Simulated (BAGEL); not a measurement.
**GeH3S (SMILES [S][GeH3]): ROHF/6-31G(d) (density fitting with qzvpp-jkfit, spherical functions)**

What is the vertical doublet–quartet gap of GeH3S at ROHF/6-31G* (density fitting with qzvpp-jkfit, spherical functions)? 

The results are computed with BAGEL 1.2.2.

1 further run of the same task is left out (set aside as unsound or not needed).

**1. The system as given**

The species is GeH3S (5 atoms), meant as a doublet with charge 0. SMILES: `[S][GeH3]`. The shape is that of a PBE0-D4/def2-TZVP optimisation.

Bond lengths: S1–Ge2 2.210 Å, Ge2–H3 1.536 Å, Ge2–H4 1.538 Å, Ge2–H5 1.536 Å. Angles: S1–Ge2–H3 110.7°, S1–Ge2–H4 104.4°, S1–Ge2–H5 110.7°, H3–Ge2–H4 110.3°, H3–Ge2–H5 110.4°, H4–Ge2–H5 110.3°.

**2. The energy at ROHF/6-31G(d) (density fitting with qzvpp-jkfit, spherical functions)**

job.json

```json
{ "bagel": [

{
  "title": "molecule",
  "basis": "6-31gs.json",
  "df_basis": "qzvpp-jkfit",
  "angstrom": true,
  "geometry": [
    { "atom": "S", "xyz": [    1.402000,   -0.324400,    1.480500 ] },
    { "atom": "Ge", "xyz": [   -0.107800,    0.003300,   -0.099700 ] },
    { "atom": "H", "xyz": [   -1.018500,    1.187500,    0.257300 ] },
    { "atom": "H", "xyz": [    0.717800,    0.325900,   -1.356400 ] },
    { "atom": "H", "xyz": [   -0.943600,   -1.265900,   -0.323200 ] }
  ]
},
{ "title": "rohf", "nopen": 1 },
{ "title": "print", "file": "orbitals.molden", "orbitals": true }

]}
```

The basis set 6-31G* is read from a file made from the Basis Set Exchange's data (not shown).

Started as:

```bash
BAGEL_NUM_THREADS=1 BAGEL job.json > job.out
```

Log:

```text
* using 1 threads per process

  ===============================================================
  ===============================================================

  *** Geometry ***

  { "atom" : "S", "xyz" : [      2.649396,     -0.613027,      2.797740 ] },
  { "atom" : "Ge", "xyz" : [     -0.203712,      0.006236,     -0.188406 ] },
  { "atom" : "H", "xyz" : [     -1.924686,      2.244050,      0.486227 ] },
  { "atom" : "H", "xyz" : [      1.356445,      0.615862,     -2.563225 ] },
  { "atom" : "H", "xyz" : [     -1.783146,     -2.392204,     -0.610759 ] },

  Number of auxiliary basis functions:      448

  Since a DF basis is specified, we compute 2- and 3-index integrals:
    o Being stored without compression. Storage requirement is 0.011 GB

  Number of basis functions:       56
  Number of electrons      :       51

    * METHOD: MOLECULE                             0.19

  *** Open-shell HF ***

  === Nuclear Repulsion ===
   164.5744073843

      * DIIS with orbital gradients will be used.

  === ROHF iteration (6-31gs.json) ===
      0      -2474.27209997          0.01554773           0.08
      1      -2474.30963443          0.00631723           0.07
      2      -2474.31602751          0.00322004           0.07
      3      -2474.31706756          0.00121889           0.08
      4      -2474.31734361          0.00020704           0.08
      5      -2474.31737604          0.00006513           0.08
      6      -2474.31738103          0.00003520           0.07
      7      -2474.31738213          0.00002459           0.07
      8      -2474.31738306          0.00000835           0.07
      9      -2474.31738314          0.00000355           0.08
     10      -2474.31738315          0.00000196           0.08
     11      -2474.31738315          0.00000061           0.08
     12      -2474.31738316          0.00000021           0.08
     13      -2474.31738316          0.00000007           0.07
     14      -2474.31738316          0.00000003           0.07
     15      -2474.31738316          0.00000002           0.07
     16      -2474.31738316          0.00000001           0.07
    * SCF iteration converged.

    * S^2 (ROHF) is 0.7500

    * Permanent dipole moment:
           (    0.489581,    -0.096311,     0.470251) a.u.

    * METHOD: ROHF                                 1.45

    * METHOD: PRINT                                0.01

  ===============================================================
```

It took 1.8 s on 1 thread of Arm Neoverse V1, shared host; peak memory 0.085 GiB.

**3. The quartet at the same level**

hf.json

```json
{ "bagel" : [

{
  "title" : "molecule",
  "basis" : "6-31gs.json",
  "df_basis" : "qzvpp-jkfit",
  "angstrom" : true,
  "geometry" : [
    { "atom" : "S", "xyz" : [       1.402000,      -0.324400,       1.480500 ] },
    { "atom" : "Ge", "xyz" : [      -0.107800,       0.003300,      -0.099700 ] },
    { "atom" : "H", "xyz" : [      -1.018500,       1.187500,       0.257300 ] },
    { "atom" : "H", "xyz" : [       0.717800,       0.325900,      -1.356400 ] },
    { "atom" : "H", "xyz" : [      -0.943600,      -1.265900,      -0.323200 ] }
  ]
},

{ "title" : "rohf", "nopen" : 3 },

{ "title" : "print", "file" : "orbitals.molden", "orbitals" : true }

]}
```

The basis set 6-31G* is read from a file made from the Basis Set Exchange's data (not shown).

Started as:

```bash
BAGEL_NUM_THREADS=1 BAGEL hf.json > hf.out
```

Log:

```text
* using 1 threads per process

  ===============================================================
  ===============================================================

  *** Geometry ***

  { "atom" : "S", "xyz" : [      2.649396,     -0.613027,      2.797740 ] },
  { "atom" : "Ge", "xyz" : [     -0.203712,      0.006236,     -0.188406 ] },
  { "atom" : "H", "xyz" : [     -1.924686,      2.244050,      0.486227 ] },
  { "atom" : "H", "xyz" : [      1.356445,      0.615862,     -2.563225 ] },
  { "atom" : "H", "xyz" : [     -1.783146,     -2.392204,     -0.610759 ] },

  Number of auxiliary basis functions:      448

  Since a DF basis is specified, we compute 2- and 3-index integrals:
    o Being stored without compression. Storage requirement is 0.011 GB

  Number of basis functions:       56
  Number of electrons      :       51

    * METHOD: MOLECULE                             0.19

  *** Open-shell HF ***

  === Nuclear Repulsion ===
   164.5744073843

      * DIIS with orbital gradients will be used.

  === ROHF iteration (6-31gs.json) ===
      0      -2474.06616740          0.01271365           0.08
      1      -2474.10620471          0.00584397           0.08
      2      -2474.11653999          0.00259868           0.08
      3      -2474.11983103          0.00137040           0.07
      4      -2474.12054004          0.00037921           0.07
      5      -2474.12068229          0.00017366           0.08
      6      -2474.12070355          0.00007712           0.08
      7      -2474.12071374          0.00004811           0.08
      8      -2474.12071891          0.00002622           0.08
      9      -2474.12072834          0.00001551           0.08
     10      -2474.12073172          0.00000786           0.07
     11      -2474.12073136          0.00000411           0.07
     12      -2474.12073209          0.00000190           0.07
     13      -2474.12073177          0.00000099           0.08
     14      -2474.12073178          0.00000043           0.07
     15      -2474.12073162          0.00000015           0.07
     16      -2474.12073154          0.00000008           0.07
     17      -2474.12073153          0.00000003           0.07
     18      -2474.12073150          0.00000002           0.07
     19      -2474.12073150          0.00000001           0.07
     20      -2474.12073150          0.00000001           0.07
    * SCF iteration converged.

    * S^2 (ROHF) is 3.7500

    * Permanent dipole moment:
           (   -0.910045,     0.187487,    -0.910318) a.u.

    * METHOD: ROHF                                 1.74

    * METHOD: PRINT                                0.01

  ===============================================================
```

It took 2 s on 1 thread of Arm Neoverse V1, shared host; peak memory 0.085 GiB.

**4. Summary of results**

At ROHF/6-31G* (density fitting with qzvpp-jkfit, spherical functions):

| quantity | value |
| --- | --- |
| doublet: total energy | -2474.31738 Eh |
| doublet: dipole moment | 1.74 D |
| doublet: ⟨S²⟩ | 0.750 |
| quartet: total energy | -2474.12073 Eh |
| quartet: dipole moment | 3.31 D |
| quartet: ⟨S²⟩ | 3.750 |
| vertical energy of the quartet above the doublet | 5.351 eV |

In words: At this shape the quartet lies 5.35 eV (516 kJ/mol) above the doublet.
